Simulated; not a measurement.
# Ba2B2W: one candidate structure, part 2 of 3

Aim: relax Ba2B2W from this start, ThCr2Si2 type (I4/mmm, No. 139), and see where it ends.

DFT PBE, scalar-relativistic, plane waves, PAW. Earlier steps stand in the parts before.

### 3 Rough relaxation on the coarse mesh

input.yaml

```yaml
crystal:
  lattice:
    - [-2.1352986303, 2.1352986303, 5.6025162083]
    - [2.1352986303, -2.1352986303, 5.6025162083]
    - [2.1352986303, 2.1352986303, -5.6025162083]
  atoms:
    - { symbol: Ba, position: [0.626, 0.626, 0.0] }
    - { symbol: Ba, position: [0.374, 0.374, 0.0] }
    - { symbol: B, position: [0.25, 0.75, 0.5] }
    - { symbol: B, position: [0.75, 0.25, 0.5] }
    - { symbol: W, position: [0.0, 0.0, 0.0] }
basis:
  ecutwfc: 420
kpoints:
  mp_grid: { grid: [6, 6, 6] }
hamiltonian:
  xc: pbe
scf:
  occupations: { method: gaussian, width: 0.1 }
  lower_state_search: "off"
output:
  forces: true
  stress: true
  eigenvalues: true
relax:
  adjacent_minimum: "off"
  f_tol: 0.04
  max_steps: 70
  cell: { stress_tol: 0.4 }
```

Run with:

```
$ dft run input.yaml --threads 1 --pin off --max-ram 2560MiB --backend cpu --events-out ev --progress --plain --runs-dir out
```

The log of the run:

```text
Warning: RAYON_NUM_THREADS=1 ignored (pool sized by the plan → 1); use --threads N
basis.fft_grid_basis auto: the FFT boxes are laid along the combinations [[1, 0, 1], [0, 1, 1], [0, 0, 1]] of the cell's own vectors, 4.271, 4.271 and 6.365 Å long. The dense box has 30×30×45 points. Along the cell's own vectors, as sized, it would have 45×45×45, 2.25 times as many. Of the 16 symmetry operations that the crystal satisfies within crystal.symmetry.tolerance (time reversal apart; of a slab, those that keep its plane) the dense box along the cell's own vectors carries 16, and the one as laid loses 12 of those. basis.fft_grid_basis: typed keeps the cell's own vectors: state it where this run's energies or levels are differenced outside the engine with another run's, or held beside a run that keeps those vectors.
Engine: dft, aarch64-unknown-linux-gnu
Pseudopotentials: kind: paw
Pseudopotential: Ba, paw, valence charge 10, recommended cutoff 420 eV (normal), Ba.paw
Pseudopotential: B, paw, valence charge 3, recommended cutoff 420 eV (normal), B.paw
Pseudopotential: W, paw, valence charge 14, recommended cutoff 420 eV (normal), W.paw
Functional definition: PBE
  parameter kappa = 0.804
  parameter beta = 0.06672455060314922
  exchange = pbe_x(kappa = kappa, mu = beta*pi^2/3)
  correlation = pbe_c(beta = beta)
Crystal: 5 atoms, lattice volume = 102.179 Å³
Basis set: ecut = 420 eV, 2003 PW (Γ), FFT grids on a1+a3, a2+a3, a3, exchange–correlation on 60×60×90 points (8 copies of the dense FFT grid, shifted against one another)
Bands: 25, of which v1, the nominal top of the filled ones, is band 20 counted from 1 (19 counted from 0)
Symmetry: 16 space group operations
Space group: I4/mmm (ITA 139), of the structure as read, at distance tolerance 4.7e-5 Å
k-points: 30 of 216
Non-local potential: Ba, projectors of the file, l = 0: 3, l = 1: 2, l = 2: 2, l = 3: 2
Non-local potential: B, projectors of the file, l = 0: 2, l = 1: 2, l = 2: 1
Non-local potential: W, projectors of the file, l = 0: 3, l = 1: 2, l = 2: 2, l = 3: 1
PAW form: soft (Blöchl's): semilocal exchange-correlation on the pseudo side does not see the compensation charge
PAW one-centre angular grid: Ba, 194 points (default); XC on 64 Gauss nodes
PAW one-centre angular grid: B, 110 points (default); XC on 64 Gauss nodes
PAW one-centre angular grid: W, 590 points (default); XC on 64 Gauss nodes
Initial density: superposition of atomic densities (neutral atoms: chi_scale 0, normalization atom), corrected by the library's trained network
Initial wavefunctions: pseudopotential atomic-orbital guess
Functional: x = pbe(κ = 0.804, μ = 0.2195149727645171), c = pbe(β = 0.06672455060314922)
SCF iter   1: F=—  HF=-22582.801981 eV  |F-HF|=—  |Δ(HF+E_count)|=         —  Δρ=1.41e-2  dr2=6.96e-1  ethr=1.77e-3  ⟨swp⟩=6.4  Hψ=3848  notcnv=0
preconditioner: auto → Kerker (q_TF=auto, 2.334 Å⁻¹)  [metal: Δε(μ)=0.031 eV  Ē_g=7.348 eV  σ=0.100 eV  W_gap=0.17  n_scr=24 (ndim 8)  ℏωp=19.4 eV  f_vac=0.000  D(μ)=7.12/eV (n_scr^D=78)]
SCF iter   2: F=—  HF=-22582.767180 eV  |F-HF|=—  |Δ(HF+E_count)|=   3.48e-2  Δρ=6.29e-3  dr2=1.24e-1  ethr=1.74e-3  ⟨swp⟩=1.1  Hψ=993  notcnv=0
SCF iter   3: F=—  HF=-22582.760232 eV  |F-HF|=—  |Δ(HF+E_count)|=   6.95e-3  Δρ=1.06e-3  dr2=1.23e-3  ethr=3.10e-4  ⟨swp⟩=1.2  Hψ=774  notcnv=0
SCF iter   4: F=—  HF=-22582.760405 eV  |F-HF|=—  |Δ(HF+E_count)|=   1.73e-4  Δρ=3.75e-4  dr2=1.04e-4  ethr=3.07e-6  ⟨swp⟩=2.2  Hψ=1349  notcnv=0
SCF iter   5: F=—  HF=-22582.760390 eV  |F-HF|=—  |Δ(HF+E_count)|=   1.52e-5  Δρ=9.20e-5  dr2=7.32e-6  ethr=2.59e-7  ⟨swp⟩=2.1  Hψ=891  notcnv=0
SCF iter   6: F=—  HF=-22582.760373 eV  |F-HF|=—  |Δ(HF+E_count)|=   1.67e-5  Δρ=1.58e-5  dr2=3.73e-7  ethr=1.83e-8  ⟨swp⟩=2.0  Hψ=1228  notcnv=0
SCF iter   7: F=-22582.760373 eV  HF=-22582.760373 eV  |F-HF|=2.37e-9  |Δ(HF+E_count)|=   3.14e-8  Δρ=4.01e-6  dr2=1.41e-8  ethr=2.50e-10  ⟨swp⟩=6.4  Hψ=3492  notcnv=0
SCF 1 converged in 7 iterations: F = -22582.760373 eV  dr2 = 1.41e-8
relax step   1: F+E_penalty+E_count = -22582.76037311 eV  Δ(F+E_penalty+E_count) = +0.000e0 eV  max|allowed force component| = 2.429e-1 eV/Å  Δτ_max = 0.0000 Å  P = +13.626 GPa  Ω = 102.179 Å³  (7 SCF iters, dr2 threshold 1.00e-7 eV, accepted)
[... from here on, the SCF cycles and remarks between the steps are left out ...]
relax step   2: F+E_penalty+E_count = -22583.55965507 eV  Δ(F+E_penalty+E_count) = -7.993e-1 eV  max|allowed force component| = 2.792e-2 eV/Å  Δτ_max = 0.0074 Å  P = +4.358 GPa  Ω = 117.163 Å³  energy of the carried Pulay correction = -3.386e-3 eV  (8 SCF iters, dr2 threshold 5.00e-7 eV, accepted)
relax step   3: F+E_penalty+E_count = -22583.69270786 eV  Δ(F+E_penalty+E_count) = -1.331e-1 eV  max|allowed force component| = 3.898e-1 eV/Å  Δτ_max = 0.0224 Å  P = +1.018 GPa  Ω = 126.086 Å³  energy of the carried Pulay correction = -5.192e-3 eV  (8 SCF iters, dr2 threshold 5.00e-7 eV, accepted)
relax step   4: F+E_penalty+E_count = -22583.65143299 eV  Δ(F+E_penalty+E_count) = +4.127e-2 eV  max|allowed force component| = 9.392e-1 eV/Å  Δτ_max = 0.0689 Å  P = -0.842 GPa  Ω = 131.318 Å³  energy of the carried Pulay correction = -6.188e-3 eV  (9 SCF iters, dr2 threshold 5.00e-7 eV, rejected (line search))
relax step   5: F+E_penalty+E_count = -22583.71007095 eV  Δ(F+E_penalty+E_count) = -1.736e-2 eV  max|allowed force component| = 5.839e-2 eV/Å  Δτ_max = 0.0198 Å  P = +0.279 GPa  Ω = 128.045 Å³  energy of the carried Pulay correction = -5.570e-3 eV  (10 SCF iters, accepted)
relax step   6: F+E_penalty+E_count = -22583.71509615 eV  Δ(F+E_penalty+E_count) = -5.025e-3 eV  max|allowed force component| = 1.684e-2 eV/Å  Δτ_max = 0.0100 Å  P = -0.054 GPa  Ω = 129.090 Å³  energy of the carried Pulay correction = -5.769e-3 eV  (8 SCF iters, dr2 threshold 5.00e-7 eV, accepted)
relax step   7: F+E_penalty+E_count = -22583.72839508 eV  Δ(F+E_penalty+E_count) = -1.330e-2 eV  max|allowed force component| = 1.446e-1 eV/Å  Δτ_max = 0.0273 Å  P = -0.544 GPa  Ω = 130.637 Å³  energy of the carried Pulay correction = -6.061e-3 eV  (7 SCF iters, dr2 threshold 4.48e-7 eV, accepted)
relax step   8: F+E_penalty+E_count = -22583.75819408 eV  Δ(F+E_penalty+E_count) = -2.980e-2 eV  max|allowed force component| = 2.310e-1 eV/Å  Δτ_max = 0.0296 Å  P = -0.766 GPa  Ω = 130.880 Å³  energy of the carried Pulay correction = -6.106e-3 eV  (8 SCF iters, dr2 threshold 5.00e-7 eV, accepted)
relax step   9: F+E_penalty+E_count = -22583.81081682 eV  Δ(F+E_penalty+E_count) = -5.262e-2 eV  max|allowed force component| = 3.085e-1 eV/Å  Δτ_max = 0.0263 Å  P = -1.099 GPa  Ω = 130.451 Å³  energy of the carried Pulay correction = -6.026e-3 eV  (8 SCF iters, dr2 threshold 5.00e-7 eV, accepted)
relax step  10: F+E_penalty+E_count = -22583.90027821 eV  Δ(F+E_penalty+E_count) = -8.946e-2 eV  max|allowed force component| = 3.410e-1 eV/Å  Δτ_max = 0.0224 Å  P = -1.514 GPa  Ω = 128.946 Å³  energy of the carried Pulay correction = -5.742e-3 eV  (9 SCF iters, dr2 threshold 5.00e-7 eV, accepted)
relax step  11: F+E_penalty+E_count = -22584.03508073 eV  Δ(F+E_penalty+E_count) = -1.348e-1 eV  max|allowed force component| = 3.816e-1 eV/Å  Δτ_max = 0.0216 Å  P = -2.011 GPa  Ω = 126.295 Å³  energy of the carried Pulay correction = -5.233e-3 eV  (7 SCF iters, dr2 threshold 5.00e-7 eV, accepted)
relax step  12: F+E_penalty+E_count = -22584.22987105 eV  Δ(F+E_penalty+E_count) = -1.948e-1 eV  max|allowed force component| = 5.140e-1 eV/Å  Δτ_max = 0.0205 Å  P = -2.697 GPa  Ω = 122.332 Å³  energy of the carried Pulay correction = -4.449e-3 eV  (8 SCF iters, dr2 threshold 5.00e-7 eV, accepted)
relax step  13: F+E_penalty+E_count = -22584.43369763 eV  Δ(F+E_penalty+E_count) = -2.038e-1 eV  max|allowed force component| = 7.429e-1 eV/Å  Δτ_max = 0.0160 Å  P = -3.470 GPa  Ω = 117.257 Å³  energy of the carried Pulay correction = -3.405e-3 eV  (7 SCF iters, dr2 threshold 5.00e-7 eV, accepted)
relax step  14: F+E_penalty+E_count = -22584.80075634 eV  Δ(F+E_penalty+E_count) = -3.671e-1 eV  max|allowed force component| = 4.378e-1 eV/Å  Δτ_max = 0.0457 Å  P = -1.447 GPa  Ω = 106.460 Å³  energy of the carried Pulay correction = -1.017e-3 eV  (9 SCF iters, dr2 threshold 5.00e-7 eV, accepted)
relax step  15: F+E_penalty+E_count = -22585.01895230 eV  Δ(F+E_penalty+E_count) = -2.182e-1 eV  max|allowed force component| = 6.335e-3 eV/Å  Δτ_max = 0.0668 Å  P = +0.677 GPa  Ω = 97.431 Å³  energy of the carried Pulay correction = +1.178e-3 eV  (8 SCF iters, dr2 threshold 5.00e-7 eV, accepted)
relax step  16: F+E_penalty+E_count = -22585.05173714 eV  Δ(F+E_penalty+E_count) = -3.278e-2 eV  max|allowed force component| = 5.252e-2 eV/Å  Δτ_max = 0.0143 Å  P = -1.190 GPa  Ω = 95.198 Å³  energy of the carried Pulay correction = +1.753e-3 eV  (7 SCF iters, dr2 threshold 5.00e-7 eV, accepted)
relax step  17: F+E_penalty+E_count = -22584.79179881 eV  Δ(F+E_penalty+E_count) = +2.599e-1 eV  max|allowed force component| = 1.589e0 eV/Å  Δτ_max = 0.0874 Å  P = +4.583 GPa  Ω = 89.569 Å³  energy of the carried Pulay correction = +3.259e-3 eV  (9 SCF iters, dr2 threshold 5.00e-7 eV, rejected (line search))
relax step  18: F+E_penalty+E_count = -22585.05746163 eV  Δ(F+E_penalty+E_count) = -5.724e-3 eV  max|allowed force component| = 3.358e-2 eV/Å  Δτ_max = 0.0025 Å  P = +0.016 GPa  Ω = 94.519 Å³  energy of the carried Pulay correction = +1.930e-3 eV  (10 SCF iters, accepted)
relax step  19: F+E_penalty+E_count = -22586.13682791 eV  Δ(F+E_penalty+E_count) = -1.079e0 eV  max|allowed force component| = 3.563e-2 eV/Å  Δτ_max = 0.0000 Å  P = +7.993 GPa  Ω = 94.519 Å³  stress off target by 2.31e1 GPa  SCF on the basis re-selected at this cell (its energy is not comparable with the rows above)  (7 SCF iters)
relax step  20: F+E_penalty+E_count = -22586.34882092 eV  Δ(F+E_penalty+E_count) = -2.120e-1 eV  max|allowed force component| = 4.420e-2 eV/Å  Δτ_max = 0.0048 Å  P = +8.089 GPa  Ω = 93.672 Å³  energy of the carried Pulay correction = +3.156e-4 eV  (6 SCF iters, dr2 threshold 5.00e-7 eV, accepted)
relax step  21: F+E_penalty+E_count = -22586.64154860 eV  Δ(F+E_penalty+E_count) = -2.927e-1 eV  max|allowed force component| = 8.229e-2 eV/Å  Δτ_max = 0.0020 Å  P = +6.186 GPa  Ω = 95.207 Å³  energy of the carried Pulay correction = -9.354e-5 eV  (6 SCF iters, dr2 threshold 5.00e-7 eV, accepted)
relax step  22: F+E_penalty+E_count = -22587.01605590 eV  Δ(F+E_penalty+E_count) = -3.745e-1 eV  max|allowed force component| = 3.424e-2 eV/Å  Δτ_max = 0.0121 Å  P = +4.861 GPa  Ω = 95.492 Å³  energy of the carried Pulay correction = -8.457e-5 eV  (7 SCF iters, dr2 threshold 5.00e-7 eV, accepted)
relax step  23: F+E_penalty+E_count = -22587.36740056 eV  Δ(F+E_penalty+E_count) = -3.513e-1 eV  max|allowed force component| = 3.437e-2 eV/Å  Δτ_max = 0.0033 Å  P = +4.718 GPa  Ω = 94.580 Å³  energy of the carried Pulay correction = +2.939e-4 eV  (6 SCF iters, dr2 threshold 5.00e-7 eV, accepted)
relax step  24: F+E_penalty+E_count = -22587.70305411 eV  Δ(F+E_penalty+E_count) = -3.357e-1 eV  max|allowed force component| = 5.241e-2 eV/Å  Δτ_max = 0.0008 Å  P = +4.995 GPa  Ω = 93.868 Å³  energy of the carried Pulay correction = +6.139e-4 eV  (7 SCF iters, dr2 threshold 5.00e-7 eV, accepted)
relax step  25: F+E_penalty+E_count = -22588.01263122 eV  Δ(F+E_penalty+E_count) = -3.096e-1 eV  max|allowed force component| = 1.243e-1 eV/Å  Δτ_max = 0.0230 Å  P = +4.574 GPa  Ω = 93.646 Å³  energy of the carried Pulay correction = +7.810e-4 eV  (8 SCF iters, dr2 threshold 5.00e-7 eV, accepted)
relax step  26: F+E_penalty+E_count = -22588.21495080 eV  Δ(F+E_penalty+E_count) = -2.023e-1 eV  max|allowed force component| = 5.624e-1 eV/Å  Δτ_max = 0.0333 Å  P = +4.372 GPa  Ω = 93.504 Å³  energy of the carried Pulay correction = +9.236e-4 eV  (9 SCF iters, dr2 threshold 5.00e-7 eV, accepted)
relax step  27: F+E_penalty+E_count = -22588.40900323 eV  Δ(F+E_penalty+E_count) = -1.941e-1 eV  max|allowed force component| = 4.478e-3 eV/Å  Δτ_max = 0.0455 Å  P = +1.914 GPa  Ω = 95.075 Å³  energy of the carried Pulay correction = +5.325e-4 eV  (10 SCF iters, dr2 threshold 5.00e-7 eV, accepted)
relax step  28: F+E_penalty+E_count = -22588.49099625 eV  Δ(F+E_penalty+E_count) = -8.199e-2 eV  max|allowed force component| = 5.834e-2 eV/Å  Δτ_max = 0.0123 Å  P = +0.543 GPa  Ω = 96.129 Å³  energy of the carried Pulay correction = +3.109e-4 eV  (8 SCF iters, dr2 threshold 5.00e-7 eV, accepted)
relax step  29: F+E_penalty+E_count = -22588.50318808 eV  Δ(F+E_penalty+E_count) = -1.219e-2 eV  max|allowed force component| = 4.784e-3 eV/Å  Δτ_max = 0.0003 Å  P = -0.027 GPa  Ω = 96.616 Å³  energy of the carried Pulay correction = +2.211e-4 eV  (7 SCF iters, dr2 threshold 5.00e-7 eV, accepted)
relax step  30: F+E_penalty+E_count = -22588.57193242 eV  Δ(F+E_penalty+E_count) = -6.874e-2 eV  max|allowed force component| = 3.528e-3 eV/Å  Δτ_max = 0.0000 Å  P = +0.737 GPa  Ω = 96.616 Å³  stress off target by 2.04e0 GPa  SCF on the basis re-selected at this cell (its energy is not comparable with the rows above)  (7 SCF iters)
relax step  31: F+E_penalty+E_count = -22588.57898987 eV  Δ(F+E_penalty+E_count) = -7.057e-3 eV  max|allowed force component| = 1.834e-3 eV/Å  Δτ_max = 0.0017 Å  P = +0.077 GPa  Ω = 97.440 Å³  energy of the carried Pulay correction = -2.750e-4 eV  (5 SCF iters, dr2 threshold 5.00e-7 eV, accepted)
relax step  32: F+E_penalty+E_count = -22588.57928435 eV  Δ(F+E_penalty+E_count) = -2.945e-4 eV  max|allowed force component| = 1.386e-3 eV/Å  Δτ_max = 0.0000 Å  P = +0.077 GPa  Ω = 97.440 Å³  stress off target by 3.53e-1 GPa  SCF on the basis re-selected at this cell (its energy is not comparable with the rows above)  (4 SCF iters)
basis re-selected at this cell: Δ(F+E_penalty+E_count) = -2.945e-4 eV, ΔP = -0.000 GPa vs the last step (what re-selecting the basis moved, of the pressure what is left beyond the Pulay correction that the steps carried, after the strain that the cell walked since its last selection, with what the two solves' SCF thresholds leave and, on support functions, any second-order correction that the steps lacked; it is no measure of the basis error at this ecutwfc). This SCF's stress stands 3.53e-1 GPa from its target on what of the cell is left free (relax.cell.stress_tol is 4.00e-1 GPa) and its largest allowed force component is 1.39e-3 eV/Å (relax.f_tol is 4.00e-2 eV/Å): within both
SCF converged after 4 iterations
Free energy (F): -22588.579284 eV
Harris-Foulkes:  -22588.579284 eV  (|F-HF|=2.96e-9)
Internal energy: -22588.559300 eV  (E = F + TS)
E sigma→0 (E₀):  -22588.569292 eV
Entropy (-TS):   -0.019985 eV (-3.997 meV/atom)
Fermi energy:    12.926052 eV
--- Per-component energies (eV) ---
  E_band       = -170.628435
  E_kinetic    = 874.382559
  E_local      = -1864.462204  (includes V_loc(G=0)·N_el)
  E_nonlocal   = 145.385972
  E_hartree    = 729.862070
  E_xc         = -664.449342
  E_vxc        = -583.436324  (∫ρ·V_xc dr)
  E_paw        = -19172.104151  (= ΣΔE_a)
  E_vpaw       = -202.222171  (= ΣTr[D̂ρ^β])
  E_aug_tail   = -0.000066  (compensation charges beyond the density's cutoff)
  E_ewald      = -2637.174137
  E_smearing   = -0.019985  (= −TS)
  E_closure    = -0.000000  (closes the sum)
  Σ components = -22588.579284   (vs F -22588.579284, Δ=0.00e0)
--- Forces (eV/Å), atoms counted from 1 ---
  atom   1  Ba    -0.00000000     0.00000000    -0.00138605
  atom   2  Ba     0.00000000     0.00000000     0.00138605
  atom   3  B     -0.00000000     0.00000000     0.00000000
  atom   4  B     -0.00000000     0.00000000     0.00000000
  atom   5  W      0.00000000     0.00000000     0.00000000
  max |Σ_I F_I| component: 1.30e-18 eV/Å
--- Stress (GPa, compression-positive) ---
       -0.061645       0.000000       0.000000
        0.000000      -0.061645       0.000000
        0.000000       0.000000       0.352796
  P = ⅓ Tr σ = 0.0765 GPa (0.765 kbar)
--- Band table (eV; the first three rows and the last of 30) ---
  k-point 0: bands = ["-60.7773", "-24.9658", "-24.7519", "-24.7519", "-15.8538", "-15.8484", "-1.2429", "-0.9169", "1.9322", "1.9322", "1.9384", "1.9384", "2.8538", "7.7961", "9.7263", "10.6692", "11.7957", "12.6759", "12.7890", "13.0711", "13.0711", "13.4084", "14.0567", "14.5342", "14.7563"]
  k-point 1: bands = ["-60.7665", "-24.9438", "-24.8519", "-24.8460", "-15.4087", "-15.4054", "-0.7251", "-0.4815", "0.4298", "0.4506", "0.4578", "0.4644", "3.5597", "9.0368", "10.4138", "11.2894", "11.5806", "11.5847", "12.2343", "13.0640", "13.7131", "14.8136", "15.2267", "15.2716", "15.5149"]
  k-point 2: bands = ["-60.7451", "-25.0361", "-25.0304", "-24.9006", "-14.4079", "-14.4074", "-1.5586", "-1.5481", "-1.5469", "-1.5389", "0.3882", "0.4692", "5.5383", "9.2376", "9.9502", "10.7983", "11.3490", "11.8332", "11.9966", "12.2185", "12.3939", "12.9639", "13.2243", "14.0035", "14.5127"]
  k-point 29: bands = ["-60.7773", "-24.9658", "-24.7519", "-24.7519", "-15.8526", "-15.8496", "-1.1676", "-1.0071", "1.9353", "1.9353", "1.9353", "1.9353", "2.9068", "7.5258", "10.0757", "10.6691", "12.1157", "12.6873", "12.7767", "13.0748", "13.0748", "13.1500", "14.0157", "14.1210", "14.7457"]
--- Relaxed structure (29 steps of the walk, 27 accepted, 3 SCFs on fresh bases) ---
  F+E_penalty+E_count = -22588.57928435 eV   max|allowed force component| = 1.386e-3 eV/Å   (the final SCF, on the basis selected at the relaxed cell)
  cell:  # Å, volume = 97.4396 Å³
    - [-1.4778449352124783, 1.4778449352124783, 11.153669661987564]
    - [1.4778449352124783, -1.4778449352124783, 11.153669661987564]
    - [1.4778449352124783, 1.4778449352124783, -11.153669661987564]
  atoms:
    - { symbol: Ba, position: [0.6275746482734001, 0.6275746482734001, -3.3031478543949802e-34] }
    - { symbol: Ba, position: [0.3724253517266, 0.3724253517266, -7.85699529208469e-34] }
    - { symbol: B, position: [0.24999999999999994, 0.7500000000000002, 0.5000000000000002] }
    - { symbol: B, position: [0.7500000000000002, 0.24999999999999994, 0.5000000000000002] }
    - { symbol: W, position: [6.928036677069921e-19, 6.928036677069914e-19, -7.173751608824496e-35] }
```

Wall time 3.5 min (1 thread of Arm Neoverse V1, shared host); peak memory 0.41 GiB.

The steps of the relaxation:

```
step  energy from step 1 (eV/cell)  largest force component (eV/Å)  pressure (GPa)  volume (Å³)
   1                        0.0000                          0.2429           13.63       102.18
   2                       -0.7993                          0.0279            4.36       117.16
   3                       -0.9323                          0.3898            1.02       126.09
   4                       -0.8911                          0.9392           -0.84       131.32
   5                       -0.9497                          0.0584            0.28       128.05
   6                       -0.9547                          0.0168           -0.05       129.09
   7                       -0.9680                          0.1446           -0.54       130.64
   8                       -0.9978                          0.2309           -0.77       130.88
   9                       -1.0504                          0.3085           -1.10       130.45
  10                       -1.1399                          0.3410           -1.51       128.95
  11                       -1.2747                          0.3816           -2.01       126.30
  12                       -1.4695                          0.5140           -2.70       122.33
  13                       -1.6733                          0.7429           -3.47       117.26
  14                       -2.0404                          0.4378           -1.45       106.46
  15                       -2.2586                          0.0063            0.68        97.43
  16                       -2.2914                          0.0525           -1.19        95.20
  17                       -2.0314                          1.5894            4.58        89.57
  18                       -2.2971                          0.0336            0.02        94.52
  19                       -3.3765                          0.0356            7.99        94.52
  20                       -3.5884                          0.0442            8.09        93.67
  21                       -3.8812                          0.0823            6.19        95.21
  22                       -4.2557                          0.0342            4.86        95.49
  23                       -4.6070                          0.0344            4.72        94.58
  24                       -4.9427                          0.0524            4.99        93.87
  25                       -5.2523                          0.1243            4.57        93.65
  26                       -5.4546                          0.5624            4.37        93.50
  27                       -5.6486                          0.0045            1.91        95.07
  28                       -5.7306                          0.0583            0.54        96.13
  29                       -5.7428                          0.0048           -0.03        96.62
  30                       -5.8116                          0.0035            0.74        96.62
  31                       -5.8186                          0.0018            0.08        97.44
  32                       -5.8189                          0.0014            0.08        97.44
```

Step 1 is the start. Steps 19, 30, 32 each repeat the geometry before them on a plane-wave basis chosen anew, so the energy can jump there without any move. Steps 4, 17 were tried and not accepted.

Lengths and angles in the start's conventional setting:

|  | before | after | change |
| --- | --- | --- | --- |
| a (Å) | 4.271 | 2.956 | -30.8 % |
| b (Å) | 4.271 | 2.956 | -30.8 % |
| c (Å) | 11.205 | 22.307 | +99.1 % |
| volume (Å³/atom) | 20.44 | 19.49 | -4.6 % |
| shortest distance (Å) | 2.548 | 2.090 | -18.0 % |
| space group (0.01 Å) | I4/mmm | I4/mmm | same |

Forces and stress were held to the start's 16 operations: a distortion of lower symmetry was not tested.

(Part 2 of 3 ends here.)
